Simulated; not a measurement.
Working through vertical spin-state energies of CH7BOSi, SMILES BOC[SiH3]

With the DFT code, driven from Python.

At the Python prompt:
```pycon
>>> import warnings
>>> import dft as az
>>> from ase import Atoms
>>> warnings.simplefilter("ignore", az.DeckWarning)
>>> atoms = Atoms(["B", "O", "C", "Si", "H", "H", "H", "H", "H", "H", "H"], positions=[
...     [-0.2308, 1.7014, 0.838],
...     [0.8629, 0.9847, 0.2898],
...     [0.6064, -0.3978, 0.419],
...     [-0.1468, -1.0869, -1.0879],
...     [-1.1763, 2.0315, 0.1],
...     [-0.2897, 2.0967, 1.9579],
...     [1.6533, -0.8991, 0.5011],
...     [0.1248, -0.6658, 1.3547],
...     [-1.5536, -0.4812, -1.1695],
...     [0.5749, -0.7853, -2.2589],
...     [-0.3598, -2.5552, -0.9235],
... ])
>>> molecule = az.Crystal.molecule_from_ase(atoms)
>>> calculation = molecule.calculation().basis(gaussian="def2-SVPD").functional("PBE", dispersion="d3bj").accuracy("high")
>>> found = {}
>>> for unpaired in [0, 2]:
...     data = calculation.spin("collinear", total=unpaired).run(threads=1, pin="off").report
...     s = unpaired / 2
...     found[unpaired] = data["free_energy_ev"]
...     print(f"2S+1 = {unpaired + 1}: E = {found[unpaired]:.5f} eV, <S^2> = {abs(data['mean_field']['state']['spin_squared']):.3f} (pure state {s * (s + 1):.2f})")
...
2S+1 = 1: E = -11736.85620 eV, <S^2> = 0.000 (pure state 0.00)
2S+1 = 3: E = -11733.53479 eV, <S^2> = 2.003 (pure state 2.00)
>>> lowest = min(found, key=found.get)
>>> for unpaired, e in found.items():
...     print(f"multiplicity {unpaired + 1}: {96.485332 * (e - found[lowest]):.1f} kJ/mol above the lowest")
...
multiplicity 1: 0.0 kJ/mol above the lowest
multiplicity 3: 320.5 kJ/mol above the lowest
```

In order: multiplicity 1 (+0.00 eV) and multiplicity 3 (+3.32 eV), all at the one geometry.

The settings weren't tested for convergence. The geometry is a force-field or estimated start, not a minimum of this method, and the basis set is short of its limit. All parts are taken at fixed geometry, without zero-point energy. Finished in 49 s on 1 thread of Arm Neoverse V2, with other jobs on the host, peak memory 0.68 GiB.

(Lines on the test bed's own set-up are left out of the output.)
